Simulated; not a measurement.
# Te3W2S: the cost of one run

Program: an electronic-structure code. Level of theory: DFT PBE, scalar-relativistic, plane waves, PAW. These are calculated values, not measurements.

1 further run of the same task is left out (set aside as unsound or not needed).

### 1 The starting structure

Symmetry: P6mm, No. 183, hexagonal system. The conventional cell has a = 5.476 Å, b = 5.476 Å, c = 6.404 Å, α = 90.00°, β = 90.00°, γ = 120.00°. Te (site symmetry 3m) is surrounded by 2 W at 3.00 to 3.40 Å and 3 Te at 3.16 Å. W (site symmetry 3m) is surrounded by 5 Te at 3.00 to 3.40 Å and 3 W at 3.16 Å. S (site symmetry 6mm) has 1 Te at 2.10 Å as nearest neighbours.

Coordinates:

```
CELL_PARAMETERS angstrom
5.47568 0.00000 0.00000
-2.73784 4.74208 0.00000
0.00000 0.00000 6.40363
ATOMIC_POSITIONS crystal
Te 0.33333 0.66667 0.62849
Te 0.66667 0.33333 0.62849
Te 0.00000 0.00000 0.16401
W 0.33333 0.66667 0.15974
W 0.66667 0.33333 0.15974
S 0.00000 0.00000 0.49213
```

Recipe of the guess: random cell by space group and Wyckoff sites (P6mm, No. 183). Its size is a rough estimate.

### 2 The guess as it stands, on a coarse mesh

Input file input.yaml:

```yaml
crystal:
  lattice:
    - [5.4756778, 0.0, 0.0]
    - [-2.7378389, 4.74207608, 0.0]
    - [0.0, 0.0, 6.40363035]
  atoms:
    - { symbol: Te, position: [0.33333333, 0.66666667, 0.62849347] }
    - { symbol: Te, position: [0.66666667, 0.33333333, 0.62849347] }
    - { symbol: Te, position: [0.0, 0.0, 0.16400544] }
    - { symbol: W, position: [0.33333333, 0.66666667, 0.15974018] }
    - { symbol: W, position: [0.66666667, 0.33333333, 0.15974018] }
    - { symbol: S, position: [0.0, 0.0, 0.49213265] }
basis:
  ecutwfc: 420
kpoints:
  mp_grid: { grid: [6, 6, 4] }
hamiltonian:
  xc: pbe
scf:
  occupations: { method: gaussian, width: 0.1 }
  lower_state_search: "off"
output:
  forces: true
  stress: true
  eigenvalues: true
```

Started as:

```bash
> dft run input.yaml --threads 1 --pin off --max-ram 2560MiB --backend cpu --events-out ev --progress --plain --runs-dir out
```

What time and memory should one allow on 1 thread of Arm Neoverse V2, shared host?

About 13 s, with a peak of 0.44 GiB.
